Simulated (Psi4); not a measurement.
# UTPSS/def2-TZVP (Cholesky decomposition, cholesky tolerance 1e-05, sweep point 7) run of SeO (Selenium monoxide)

Aim: the vertical electron affinity of SeO (Selenium monoxide) at UTPSS/def2-TZVP (Cholesky decomposition, cholesky tolerance 1e-05, sweep point 7), from 2 runs. The job is set up through a Python script.

The results are computed with Psi4 1.11.

2 further runs of the same task are left out: 2 for a known fault of the program.

## 1. The molecule

SeO has 2 atoms, charge 0, and is taken as a triplet. SMILES: `O=[Se]`. Geometry: a GFN2-xTB relaxation, a rough one for these elements and not checked as a minimum.

Bond lengths: O1–Se2 1.604 Å.

## 2. The energy at UTPSS/def2-TZVP (Cholesky decomposition, cholesky tolerance 1e-05, sweep point 7)

job.py reads:

```python
import psi4

psi4.set_memory(1600000000)
psi4.set_num_threads(1)
psi4.set_output_file('ose.out', False)

mol = psi4.geometry("""
0 3
O      0.000000     0.000000     0.000000
Se     0.000000     0.000000     1.604210
units angstrom
symmetry c1
""")

options = {'basis': 'def2-TZVP', 'reference': 'uks', 'puream': True, 'scf_type': 'cd', 'dft_radial_points': 99, 'dft_spherical_points': 590, 'cholesky_tolerance': 1e-05, 'maxiter': 150}
psi4.set_options(options)

e = psi4.energy("tpss", molecule=mol)
print(f'total energy {e:.8f} hartree = {e * 27.211386:.5f} eV')
for k, v in sorted(psi4.core.scalar_variables().items()):
    print(f'{k:45s} {v:18.10f}')
```

On the command line:

```console
$ python job.py
```

ose.out:

```text
[...]
  Running in c1 symmetry.
[...]
  Nuclear repulsion =   89.724039435136334
[...]
  Multiplicity = 3
[...]
  Nalpha       = 22
  Nbeta        = 20
[...]
    Number of basis functions: 79
[...]
   @UKS iter   1: -2476.01304361749180   -1.80855e+00   2.66895e-02 ADIIS/DIIS
[...]
   @UKS iter  10: -2476.69764159068291   -2.30657e-08   4.11288e-07 DIIS
[...]
   @S^2 Observed:                2.005307733E+00
[...]
    Orbital Energies [Eh]
    ---------------------
    Alpha Occupied:
       1A   -452.862324     2A    -57.603485     3A    -51.673391
       4A    -51.673384     5A    -51.673384     6A    -18.941258
       7A     -7.671774     8A     -5.629793     9A     -5.627099
      10A     -5.627099    11A     -2.037046    12A     -2.034026
      13A     -2.034026    14A     -2.032126    15A     -2.032126
      16A     -0.976400    17A     -0.620514    18A     -0.383631
      19A     -0.379991    20A     -0.379991    21A     -0.221436
      22A     -0.221436
    Alpha Virtual:
      23A     -0.038588    24A      0.180713    25A      0.180713
[...]
  @UKS Final Energy: -2476.69764159068291
   => Energetics <=
    Nuclear Repulsion Energy =             89.7240394351363335
    One-Electron Energy =               -3624.0748008340183333
    Two-Electron Energy =                1153.2942683991138892
    DFT Exchange-Correlation Energy =     -95.6411485909147814
    Empirical Dispersion Energy =           0.0000000000000000
    VV10 Nonlocal Energy =                  0.0000000000000000
    Total Energy =                      -2476.6976415906829061
[...]
 Multipole Moments:
 ------------------------------------------------------------------------------------
     Multipole            Electronic (a.u.)      Nuclear  (a.u.)        Total (a.u.)
 ------------------------------------------------------------------------------------
 L = 1.  Multiply by 2.5417464519 to convert [e a0] to [Debye]
 Dipole X            :          0.0000000            0.0000000            0.0000000
 Dipole Y            :         -0.0000000            0.0000000           -0.0000000
 Dipole Z            :          3.7554958           -3.0186736            0.7368222
 Magnitude           :                                                    0.7368222
[...]
```

The script printed:

```text
total energy -2476.69764159 hartree = -67394.37553 eV
CURRENT ENERGY                                  -2476.6976415907
CURRENT REFERENCE ENERGY                        -2476.6976415907
DD SOLVATION ENERGY                                 0.0000000000
DFT FUNCTIONAL TOTAL ENERGY                     -2476.6976415907
DFT TOTAL ENERGY                                -2476.6976415907
DFT VV10 ENERGY                                     0.0000000000
DFT XC ENERGY                                     -95.6411485909
GRID ELECTRONS ALPHA                               21.9999999596
GRID ELECTRONS BETA                                19.9999999816
GRID ELECTRONS TOTAL                               41.9999999412
NUCLEAR REPULSION ENERGY                           89.7240394351
ONE-ELECTRON ENERGY                             -3624.0748008340
PCM POLARIZATION ENERGY                             0.0000000000
PE ENERGY                                           0.0000000000
SCF ITERATION ENERGY                            -2476.6976415907
SCF ITERATIONS                                     10.0000000000
SCF TOTAL ENERGY                                -2476.6976415907
TWO-ELECTRON ENERGY                              1153.2942683991
XC GRID RADIAL POINTS                              99.0000000000
XC GRID SPHERICAL POINTS                          590.0000000000
XC GRID TOTAL POINTS                           109740.0000000000
```

Wall time 25 s (1 thread of Intel Xeon Platinum 8259CL at 2.50GHz (Skylake/Cascade Lake), shared host); peak memory 0.81 GiB.

## 3. The doublet anion

calc.py reads:

```python
import psi4

psi4.set_memory('1600 MB')
psi4.set_num_threads(1)
psi4.set_output_file('psi4.out', False)

molecule = psi4.geometry("""
-1 2
O      0.000000     0.000000     0.000000
Se     0.000000     0.000000     1.604210
units angstrom
symmetry c1
""")

options = {'basis': 'def2-TZVP', 'reference': 'uks', 'puream': True, 'scf_type': 'cd', 'dft_radial_points': 99, 'dft_spherical_points': 590, 'cholesky_tolerance': 1e-05, 'maxiter': 150}
psi4.set_options(options)

result, w = psi4.energy('TPSS', molecule=molecule, return_wfn=True)
print(f'total energy {result:.8f} hartree = {result * 27.211386:.5f} eV')
for k, v in sorted(psi4.core.scalar_variables().items()):
    print(f'{k:45s} {v:18.10f}')
```

On the command line:

```console
$ python calc.py
```

psi4.out:

```text
[...]
  Running in c1 symmetry.
[...]
  Nuclear repulsion =   89.724039435136334
[...]
  Multiplicity = 2
[...]
  Nalpha       = 22
  Nbeta        = 21
[...]
    Number of basis functions: 79
[...]
   @UKS iter   1: -2475.79379352911656   -1.58930e+00   2.85200e-02 ADIIS/DIIS
[...]
   @UKS iter  10: -2476.72627107318658   -4.52419e-08   7.12205e-07 DIIS
[...]
   @S^2 Observed:                7.530569521E-01
[...]
    Orbital Energies [Eh]
    ---------------------
    Alpha Occupied:
       1A   -452.549871     2A    -57.292355     3A    -51.363033
       4A    -51.362675     5A    -51.359589     6A    -18.618660
       7A     -7.360870     8A     -5.321401     9A     -5.319629
      10A     -5.309766    11A     -1.729621    12A     -1.727592
      13A     -1.719943    14A     -1.718616    15A     -1.716855
      16A     -0.671379    17A     -0.314890    18A     -0.096499
      19A     -0.092469    20A     -0.067392    21A      0.059620
      22A      0.089925
    Alpha Virtual:
      23A      0.219006    24A      0.398243    25A      0.411227
[...]
  @UKS Final Energy: -2476.72627107318658
   => Energetics <=
    Nuclear Repulsion Energy =             89.7240394351363335
    One-Electron Energy =               -3636.8507291330042790
    Two-Electron Energy =                1166.3237668425454103
    DFT Exchange-Correlation Energy =     -95.9233482178643300
    Empirical Dispersion Energy =           0.0000000000000000
    VV10 Nonlocal Energy =                  0.0000000000000000
    Total Energy =                      -2476.7262710731865809
[...]
 Multipole Moments:
 ------------------------------------------------------------------------------------
     Multipole            Electronic (a.u.)      Nuclear  (a.u.)        Total (a.u.)
 ------------------------------------------------------------------------------------
 L = 1.  Multiply by 2.5417464519 to convert [e a0] to [Debye]
 Dipole X            :         -0.0000000            0.0000000           -0.0000000
 Dipole Y            :          0.0000000            0.0000000            0.0000000
 Dipole Z            :          3.7057235           -3.0186736            0.6870499
 Magnitude           :                                                    0.6870499
[...]
```

On the terminal:

```text
total energy -2476.72627107 hartree = -67395.15458 eV
CURRENT ENERGY                                  -2476.7262710732
CURRENT REFERENCE ENERGY                        -2476.7262710732
DD SOLVATION ENERGY                                 0.0000000000
DFT FUNCTIONAL TOTAL ENERGY                     -2476.7262710732
DFT TOTAL ENERGY                                -2476.7262710732
DFT VV10 ENERGY                                     0.0000000000
DFT XC ENERGY                                     -95.9233482179
GRID ELECTRONS ALPHA                               21.9999999623
GRID ELECTRONS BETA                                20.9999999740
GRID ELECTRONS TOTAL                               42.9999999362
NUCLEAR REPULSION ENERGY                           89.7240394351
ONE-ELECTRON ENERGY                             -3636.8507291330
PCM POLARIZATION ENERGY                             0.0000000000
PE ENERGY                                           0.0000000000
SCF ITERATION ENERGY                            -2476.7262710732
SCF ITERATIONS                                     10.0000000000
SCF TOTAL ENERGY                                -2476.7262710732
TWO-ELECTRON ENERGY                              1166.3237668425
XC GRID RADIAL POINTS                              99.0000000000
XC GRID SPHERICAL POINTS                          590.0000000000
XC GRID TOTAL POINTS                           109740.0000000000
```

It took 22 s on 1 thread of Intel Xeon Platinum 8259CL at 2.50GHz (Skylake/Cascade Lake), shared host; peak memory 0.81 GiB.

## 4. What came out

At UTPSS/def2-TZVP (Cholesky decomposition, cholesky tolerance 1e-05, sweep point 7):

```
                                         quantity           value
                        triplet SeO: total energy  -2476.69764 Eh
                       triplet SeO: dipole moment          1.87 D
  triplet SeO: HOMO energy (highest over α and β)        -6.03 eV
   triplet SeO: LUMO energy (lowest over α and β)        -4.27 eV
                                triplet SeO: ⟨S²⟩           2.005
                      doublet anion: total energy  -2476.72627 Eh
doublet anion: HOMO energy (highest over α and β)         2.66 eV
 doublet anion: LUMO energy (lowest over α and β)         3.03 eV
                              doublet anion: ⟨S²⟩           0.753
vertical electron affinity (to the doublet anion)        0.779 eV
```

At fixed nuclei the extra electron is bound by 0.78 eV (75.2 kJ/mol). The basis has no diffuse functions, so the error can be as large as this value. The HOMO (doublet anion) lies at positive energy, 2.66 eV, as semi-local functionals often give for anions; only total energies tell whether the electron is bound.
